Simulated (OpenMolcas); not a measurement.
**Ag³⁺ among point charges: CASSCF and CASPT2 levels and susceptibility**

How does a field of 6 point charges split the states of Ag³⁺, and what χT follows?

Method: state-averaged CASSCF and CASPT2, spin-orbit coupling by RASSI with atomic mean-field integrals. Code: OpenMolcas 26.06.

## 1. Starting point

```
Species                           : Ag³⁺ (silver, Z = 47, 44 electrons)
Basis                             : ANO-RCC-VTZP [7s6p4d2f1g], 68 functions
Scalar Hamiltonian                : DKH2, point nucleus
Inactive shells                   : 1s 2s 2p 3s 3p 3d 4s 4p
Active space                      : 8 electrons in 5 orbitals (4d)
Some configurations of this space : 4d8
Orbitals                          : optimised for each spin and parity, averaged over all roots
```

The outer shells:

4d8
```
4d [↑↓][↑↓][↑↓][↑ ][↑ ]
```

The ion sits among 6 point charges of -1.1 e arranged as an octahedron (Oh), 1.99 Å from the ion.

Each step is its own input file, run in one work folder so that later steps find the files of earlier ones. Labels, J, g values, rates, χT and fits are worked out afterwards by a script from the matrices that RASSI stores. The input lists half of the charges; inversion (Group=XYZ) makes the rest.

## 2. GATEWAY and SEWARD: basis and integrals

The input, a.inp:

```
&GATEWAY
Coord
1

Ag 0.0 0.0 0.0
Basis=ANO-RCC-VTZP
Group=XYZ
NoMove
AngMom=0.0 0.0 0.0
AMFI
XField
3 Angstrom 0
1.990000 0.000000 0.000000 -1.100000
0.000000 1.990000 0.000000 -1.100000
0.000000 0.000000 1.990000 -1.100000
&SEWARD
```

Run with:

```sh
$ OMP_NUM_THREADS=1 MOLCAS_MEM=1689 MOLCAS_PROJECT=a pymolcas a.inp > a.log
```

Output:

```text
Basis set label: AG.ANO-RCC...7S6P4D2F1G.

      Electronic valence basis set:
      ------------------
      Associated Effective Charge  47.000000 au
      Associated Actual Charge     47.000000 au
      Nuclear Model: Point charge

      Shell  nPrim  nBasis  Cartesian Spherical Contaminant
         s      21       7        X
         p      18       6        X
         d      13       4                 X
         f       6       2                 X
         g       4       1                 X
                  Relativistic Douglas-Kroll-Hess integrals:
                    - DKH order of Hamiltonian: 2
                    - DKH order of Properties : 0
                  Atomic mean-field integrals
```

## 3. Reference wave functions, triplets of even parity, 10 roots

The input, a.inp:

```
&RASSCF
FileOrb=start.orb
Symmetry=1
Spin=3
nActEl=8 0 0
Inactive=9 9
Ras2=5 0
CIRoot=10 10 1
SDav=10
CIMx=300
Iter=120 100
PrWF=0.3
OrbListing=Nothing
MaxOrb=0
>>> COPY $Project.JobIph JOB001
```

start.orb holds the contracted functions of the basis, ordered by shell, or the orbitals of the step before.

Output (excerpt; [...] marks lines left out):

```text
[...]
      Number of active orbitals                  5
[...]
      Spin quantum number                      1.0
[...]
      Active orbitals                            5   0
[...]
      Number of CSFs                            10
      Number of root(s) required                10
[...]
      Convergence after  8 iterations
[...]
      Natural orbitals and occupation numbers for root  1
      sym 1:   2.000000   2.000000   1.000000   2.000000   1.000000
      Natural orbitals and occupation numbers for root  2
      sym 1:   1.998994   2.000000   1.001006   1.001006   1.998994
      Natural orbitals and occupation numbers for root  3
      sym 1:   1.996634   1.003366   1.996634   2.000000   1.003366
::    RASSCF root number  1 Total energy:  -5314.99036437
::    RASSCF root number  2 Total energy:  -5314.97505226
::    RASSCF root number  3 Total energy:  -5314.97505226
[...]
::    RASSCF root number  7 Total energy:  -5314.96330909
::    RASSCF root number  8 Total energy:  -5314.89971775
::    RASSCF root number  9 Total energy:  -5314.89971775
::    RASSCF root number 10 Total energy:  -5314.89971775
```

## 4. CASSCF: singlets of even parity, 15 roots

The input, a.inp:

```
&RASSCF
FileOrb=start.orb
Symmetry=1
Spin=1
nActEl=8 0 0
Inactive=9 9
Ras2=5 0
CIRoot=15 15 1
SDav=15
CIMx=300
Iter=120 100
PrWF=0.3
OrbListing=Nothing
MaxOrb=0
>>> COPY $Project.JobIph JOB002
```

Output (excerpt; [...] marks lines left out):

```text
[...]
      Number of active orbitals                  5
[...]
      Spin quantum number                      0.0
[...]
      Active orbitals                            5   0
[...]
      Number of CSFs                            15
      Number of root(s) required                15
[...]
      Convergence after  7 iterations
[...]
      Natural orbitals and occupation numbers for root  1
      sym 1:   1.808930   1.953764   1.143315   1.950677   1.143315
      Natural orbitals and occupation numbers for root  2
      sym 1:   1.999983   1.855150   1.143315   1.858237   1.143315
      Natural orbitals and occupation numbers for root  3
      sym 1:   1.455476   1.363124   1.862941   1.696605   1.621854
::    RASSCF root number  1 Total energy:  -5314.91970322
::    RASSCF root number  2 Total energy:  -5314.91970322
::    RASSCF root number  3 Total energy:  -5314.90734901
[...]
::    RASSCF root number 12 Total energy:  -5314.86910832
::    RASSCF root number 13 Total energy:  -5314.86910832
::    RASSCF root number 14 Total energy:  -5314.86910832
::    RASSCF root number 15 Total energy:  -5314.73108826
```

## 5. State interaction with spin-orbit coupling

The input, a.inp:

```
&RASSI
NrOfJobIphs=2 10 15
1 2 3 4 5 6 7 8 9 10
1 2 3 4 5 6 7 8 9 10 11 12 13 14 15
IphNames
JOB001
JOB002
EJob
SpinOrbit
DIPRint=1.0
SOCoupling=1000.0
Subsets=2
Property=9
'ANGMOM' 1 'ANGMOM' 2 'ANGMOM' 3 'MLTPL  1' 1 'MLTPL  1' 2 'MLTPL  1' 3
'AMFI' 1 'AMFI' 2 'AMFI' 3
SOProperty=3
'ANGMOM' 1 'ANGMOM' 2 'ANGMOM' 3
```

Output (excerpt; [...] marks lines left out):

```text
SPIN-FREE ENERGIES:
  (Shifted by EMIN (a.u.) =      -5314.9903643664)
 SF State       Relative EMIN(au)   Rel lowest level(eV)    D:o, cm**(-1)      L_eff
     1             0.0000000000        0.0000000000              0.0000         3.0
     2             0.0153121085        0.4166636978           3360.6194         3.0
     3             0.0153121085        0.4166636978           3360.6194         3.0
     4             0.0153121085        0.4166636978           3360.6194         3.0
     5             0.0270552729        0.7362114807           5937.9460         3.0
     6             0.0270552729        0.7362114807           5937.9460         3.0
     7             0.0270552729        0.7362114807           5937.9460         3.0
    11             0.0706611469        1.9227877596          15508.3292         2.3
    12             0.0706611469        1.9227877596          15508.3292         2.3
    13             0.0830153569        2.2589629408          18219.7649         2.1
[...]
Eigenvalues of complex Hamiltonian:
   -----------------------------------
  (Shifted by EMIN (a.u.) =      -5314.9903643664)
 SO State       Relative EMIN(au)   Rel lowest level(eV)    D:o, cm**(-1)     J-value
     1            -0.0073225100        0.0000000000              0.0000         2.9
     2            -0.0073225100        0.0000000000              0.0000         3.2
     3            -0.0073225100        0.0000000000              0.0000         3.1
     4             0.0048056874        0.3300250646           2661.8317         3.5
     5             0.0048056874        0.3300250647           2661.8317         2.8
     6             0.0070860559        0.3920770523           3162.3147         3.6
     7             0.0070860559        0.3920770523           3162.3147         3.6
     8             0.0070860559        0.3920770524           3162.3147         1.8
     9             0.0133980833        0.5638360693           4547.6446         3.2
    10             0.0189360722        0.7145324245           5763.0927         2.3
    11             0.0189360722        0.7145324245           5763.0927         2.3
[...]
```

These steps: 5.6 s of run time, 1 thread, shared host.

Spin-free states, with their symmetry labels:

| state | degeneracy | E (cm-1) | free-ion L (%) |
| --- | --- | --- | --- |
| 3A2 | 1 | 0 | F (100) |
| 3T2 | 3 | 3361 | F (100) |
| 3T1 | 3 | 5938 | F (99) |
| 1E | 2 | 15508 | D (90) |
| 1T2 | 3 | 18220 | D (96) |
| 3T1 | 3 | 19895 | P (99) |
| 1A1 | 1 | 23459 | G (99) |
| 1T1 | 3 | 24393 | G (100) |
| 1E | 2 | 25958 | G (90) |
| 1T2 | 3 | 26613 | G (96) |
| 1A1 | 1 | 56905 | S (99) |

With spin-orbit coupling:

| E (cm-1) | Degeneracy | Label | 2S+1 |
| --- | --- | --- | --- |
| 0.0 | 3 | T2 | 3 |
| 2662 | 2 | E | 3 |
| 3162 | 3 | T1 | 3 |
| 4548 | 1 | A1 | 3 |
| 5763 | 3 | T2 | 3 |
| 5913 | 1 | A2 | 3 |
| 7309 | 3 | T1 | 3 |
| 9299 | 2 | E | 3 |
| 9419 | 3 | T2 | 3 |
| 17035 | 2 | E | 1 |
| 17689 | 3 | T2 | 3 |
| 21846 | 2 | E | 3 |
| 22433 | 3 | T1 | 3 |
| 22739 | 1 | A1 | 3 |
| 23331 | 3 | T2 | 3 |
| 25276 | 1 | A1 | 1 |
| 26165 | 3 | T1 | 1 |
| 27853 | 2 | E | 1 |
| 28410 | 3 | T2 | 1 |
| 59117 | 1 | A1 | 1 |

Powder χT (cm³ K/mol): 2.36 at 2 K, 2.36 at 5 K, 2.37 at 10 K, 2.37 at 20 K, 2.39 at 50 K, 2.42 at 100 K, 2.45 at 150 K, 2.48 at 200 K, 2.51 at 250 K, 2.55 at 300 K.

A ligand-field fit to the states below 45000 cm-1 gives 10Dq = 3310 cm-1, B = 1046 cm-1 and C = 4234 cm-1 (C/B = 4.05), with a deviation of 37 cm-1.

## 6. CASPT2: IPEA 0.25, imaginary shift 0.1 (closed shells correlated: 4s 4p)

The input, a.inp:

```
>>> COPY JOB001 $Project.JobIph
&CASPT2
Multistate=10 1 2 3 4 5 6 7 8 9 10
NoMult
Frozen=8 6
IPEA=0.25
Imaginary=0.1
MaxIter=60
WThr=0.0 0.3 0.05
PrWF=0.5
NoMix
>>> COPY JOB002 $Project.JobIph
&CASPT2
Multistate=15 1 2 3 4 5 6 7 8 9 10 11 12 13 14 15
NoMult
Frozen=8 6
IPEA=0.25
Imaginary=0.1
MaxIter=60
WThr=0.0 0.3 0.05
PrWF=0.5
NoMix
```

Output:

```text
Orbital specifications:
      -----------------------

      Symmetry species                           1   2
                                                ag  au
      Frozen orbitals                            8   6
      Inactive orbitals                          1   3
      Active orbitals                            5   0
      Secondary orbitals                        22  23
      Deleted orbitals                           0   0
      Number of basis functions                 36  32
Type of calculation                        SS-CASPT2
      Fock operator                              state-specific
      IPEA shift                                 0.25
      Real shift                                 0.00
      Imaginary shift                            0.10
      The input orbitals will be transformed to quasi-canonical
Reference energy:       -5314.9903643664
      E2 (Non-variational):      -0.4397515479
      Shift correction:          -0.0000963596
      E2 (Variational):          -0.4398479076
      Total energy:           -5315.4302122740
      Residual norm:              0.0000002684
      Reference weight:           0.94524
      Contributions to the CASPT2 correlation energy
      Active & Virtual Only:         -0.1761155573
      One Inactive Excited:          -0.1907833161
      Two Inactive Excited:          -0.0728526745
Reference energy:       -5314.9750522579
      E2 (Non-variational):      -0.4393568341
      Shift correction:          -0.0000961514
      E2 (Variational):          -0.4394529855
      Total energy:           -5315.4145052434
      Residual norm:              0.0000003670
      Reference weight:           0.94535
      Contributions to the CASPT2 correlation energy
      Active & Virtual Only:         -0.1757603922
      One Inactive Excited:          -0.1907988885
      Two Inactive Excited:          -0.0727975533
::    CASPT2 Root  1     Total energy:  -5315.43021227
::    CASPT2 Root  2     Total energy:  -5315.41450524
::    CASPT2 Root  3     Total energy:  -5315.41430517
::    CASPT2 Root  4     Total energy:  -5315.41431221
::    CASPT2 Root  5     Total energy:  -5315.40358446
::    CASPT2 Root  6     Total energy:  -5315.40257205
::    CASPT2 Root  7     Total energy:  -5315.40325873
::    CASPT2 Root  8     Total energy:  -5315.35619771
::    CASPT2 Root  9     Total energy:  -5315.35620040
::    CASPT2 Root 10     Total energy:  -5315.35705471
Orbital specifications:
      -----------------------

      Symmetry species                           1   2
                                                ag  au
      Frozen orbitals                            8   6
      Inactive orbitals                          1   3
      Active orbitals                            5   0
      Secondary orbitals                        22  23
      Deleted orbitals                           0   0
      Number of basis functions                 36  32
Type of calculation                        SS-CASPT2
      Fock operator                              state-specific
      IPEA shift                                 0.25
      Real shift                                 0.00
      Imaginary shift                            0.10
      The input orbitals will be transformed to quasi-canonical
Reference energy:       -5314.9197032195
      E2 (Non-variational):      -0.4533236325
      Shift correction:          -0.0001087891
      E2 (Variational):          -0.4534324216
      Total energy:           -5315.3731356411
      Residual norm:              0.0000002213
      Reference weight:           0.94215
      Contributions to the CASPT2 correlation energy
      Active & Virtual Only:         -0.1843279570
      One Inactive Excited:          -0.1906889069
      Two Inactive Excited:          -0.0783067685
Reference energy:       -5314.9197032195
      E2 (Non-variational):      -0.4534052036
      Shift correction:          -0.0001088081
      E2 (Variational):          -0.4535140117
      Total energy:           -5315.3732172312
      Residual norm:              0.0000002226
      Reference weight:           0.94214
      Contributions to the CASPT2 correlation energy
      Active & Virtual Only:         -0.1843980015
      One Inactive Excited:          -0.1907004467
      Two Inactive Excited:          -0.0783067554
::    CASPT2 Root  1     Total energy:  -5315.37313564
::    CASPT2 Root  2     Total energy:  -5315.37321723
::    CASPT2 Root  3     Total energy:  -5315.36224227
::    CASPT2 Root  4     Total energy:  -5315.36220377
::    CASPT2 Root  5     Total energy:  -5315.36202814
::    CASPT2 Root  6     Total energy:  -5315.34016017
::    CASPT2 Root  7     Total energy:  -5315.33245626
::    CASPT2 Root  8     Total energy:  -5315.33392149
::    CASPT2 Root  9     Total energy:  -5315.33389556
::    CASPT2 Root 10     Total energy:  -5315.32584448
::    CASPT2 Root 11     Total energy:  -5315.32587381
::    CASPT2 Root 12     Total energy:  -5315.32402658
::    CASPT2 Root 13     Total energy:  -5315.32359828
::    CASPT2 Root 14     Total energy:  -5315.32364231
::    CASPT2 Root 15     Total energy:  -5315.20842260
```

This run: 3.5 s of run time, 1 thread, shared host.

SS-CASPT2: lowest energy less the reference's lowest, -0.4398 hartree; reference weights 0.938 to 0.945.

States without spin-orbit coupling:

| state | degeneracy | E (cm-1) | free-ion L (%) |
| --- | --- | --- | --- |
| 3A2 | 1 | 0 | F (100) |
| 3T2 | 3 | 3476 | F (100) |
| 3T1 | 3 | 5942 | F (99) |
| 1E | 2 | 12518 | D (90) |
| 1T2 | 3 | 14936 | D (96) |
| 3T1 | 3 | 16181 | P (99) |
| 1A1 | 1 | 19764 | G (99) |
| 1T1 | 3 | 21242 | G (100) |
| 1E | 2 | 22903 | G (90) |
| 1T2 | 3 | 23365 | G (96) |
| 1A1 | 1 | 48677 | S (99) |

With spin-orbit coupling:

```tsv
E (cm-1)	Degeneracy	Label	2S+1
0	3	T2	3
2710	2	E	3
3210	3	T1	3
4500	1	A1	3
5760	3	T2	3
6020	1	A2	3
7340	3	T1	3
8630	2	E	3
9220	3	T2	3
14360	3	T2	3
14460	2	E	3
18400	2	E	3
18720	3	T1	3
18940	1	A1	3
19930	3	T2	1
21610	1	A1	1
23030	3	T1	1
24820	2	E	1
25180	3	T2	1
50970	1	A1	1
```

Powder χT (cm³ K/mol): 2.34 at 2 K, 2.34 at 5 K, 2.35 at 10 K, 2.35 at 20 K, 2.37 at 50 K, 2.40 at 100 K, 2.43 at 150 K, 2.46 at 200 K, 2.49 at 250 K, 2.52 at 300 K.

A ligand-field fit to the states below 45000 cm-1 gives 10Dq = 3586 cm-1, B = 835 cm-1 and C = 3704 cm-1 (C/B = 4.44), with a deviation of 465 cm-1.

## 7. The methods side by side

A. CASSCF
B. SS-CASPT2, IPEA 0.25, imaginary shift 0.1 (closed shells correlated: 4s 4p)

| method | ground state | first state of that spin (cm-1) | first gap with spin-orbit (cm-1) | χT at 300 K |
| --- | --- | --- | --- | --- |
| A | 3A2 | 3T2 3361 | 2661.8 | 2.55 |
| B | 3A2 | 3T2 3476 | 2711.9 | 2.52 |

## 8. Results

| quantity | value |
| --- | --- |
| method | SS-CASPT2, IPEA 0.25, imaginary shift 0.1 (closed shells correlated: 4s 4p) |
| spin-free ground state | 3A2, 1-fold in its orbital part |
| first state of the same spin within the active space | 3T2 at 3480 cm⁻¹ |
| lowest level | 3-fold T2 |
| next level | 2711.9 cm⁻¹ |
| χT at 300 K | 2.52 cm³ K/mol |
| effective moment at 300 K | 4.49 μB |

Cost by method:

| method | time of its own steps | time with the reference |
| --- | --- | --- |
| A. CASSCF | 5.6 s | 5.6 s |
| B. SS-CASPT2, IPEA 0.25, imaginary shift 0.1, +4s 4p | 3.5 s | 9.1 s |

Times are of one thread on a shared host.

**Reading.** The spin-free ground state (3A2) comes to 100 % from free-ion F terms and keeps the highest spin of the shell. χT at 300 K is 2.52, against 1.00 cm³ K/mol for the spin alone, so orbital moment adds to it. A ligand-field fit to the states below 45000 cm-1 gives 10Dq = 3586 cm-1, B = 835 cm-1 and C = 3704 cm-1 (C/B = 4.44), with a deviation of 465 cm-1. CASPT2 does not keep the components of a term degenerate, and the means are used. The field of point charges can differ much from that of real complexes. Point charges carry no covalency, so the field is a model and not that of real ligands.

Time and hardware: of two timed runs behind this, the shorter took 3.5 s of wall time and the longer 5.6 s, on one thread (processor not recorded).
